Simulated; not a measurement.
# AsH3O2, SMILES O[AsH]O: an active-space calculation

Program: an electronic-structure code, Python API.

Interactive session:
```pycon
>>> import dft as az
>>> from ase import Atoms
>>> config = {
...     "basis": "def2-SVP",
... }
>>> atoms = Atoms(["O", "As", "O", "H", "H", "H"], positions=[
...     (-1.1536, -0.5189, -0.2368),
...     (0.4797, 0.1557, -0.6236),
...     (0.9905, -0.0472, 1.1087),
...     (-1.6416, -0.3093, -1.0847),
...     (0.0496, 1.6323, -0.3899),
...     (1.3175, -0.9766, 1.1801),
... ])
>>> ash3o2 = az.Crystal.molecule_from_ase(atoms)
>>> job = ash3o2.calculation().basis(gaussian=config["basis"]).correlation(active_electrons=4, active_orbitals=5)
>>> for method in [None]:
...     report = (job if method is None else job.correlation(method)).run(threads=1).report
...     space = report["configurations"]
...     state = space["states"][0]
...     print(method or "casscf", f"total {report['free_energy_ev'] / 27.211386246:.6f} Ha, active-space state {state['energy']['hartree']:.6f} Ha, mean field {report['reference_energy_ev'] / 27.211386246:.6f} Ha")
...     print("  determinants", state["n_determinants"], " natural occupations", [round(n, 3) for n in space["natural_occupations"]])
...
casscf total -2385.309346 Ha, active-space state -2385.309346 Ha, mean field -2385.253677 Ha
  determinants 100  natural occupations [1.98, 1.971, 0.029, 0.017, 0.002]
>>> print("effectively unpaired electrons, sum of min(n, 2 - n):", round(sum(min(n, 2 - n) for n in space["natural_occupations"]), 3))
effectively unpaired electrons, sum of min(n, 2 - n): 0.097
```

Reading the output:
- Total energies depend on the basis set; only differences at equal settings carry meaning.
- The geometry is a force-field or estimated start, not a minimum of this method, and the basis set is short of its limit. The active space starts as a window about the frontier orbitals and is then optimised, not chosen by chemistry.
- Wall time of the script: 12 s on 1 thread of Arm Neoverse V1 (shared host), peak memory 0.25 GiB.
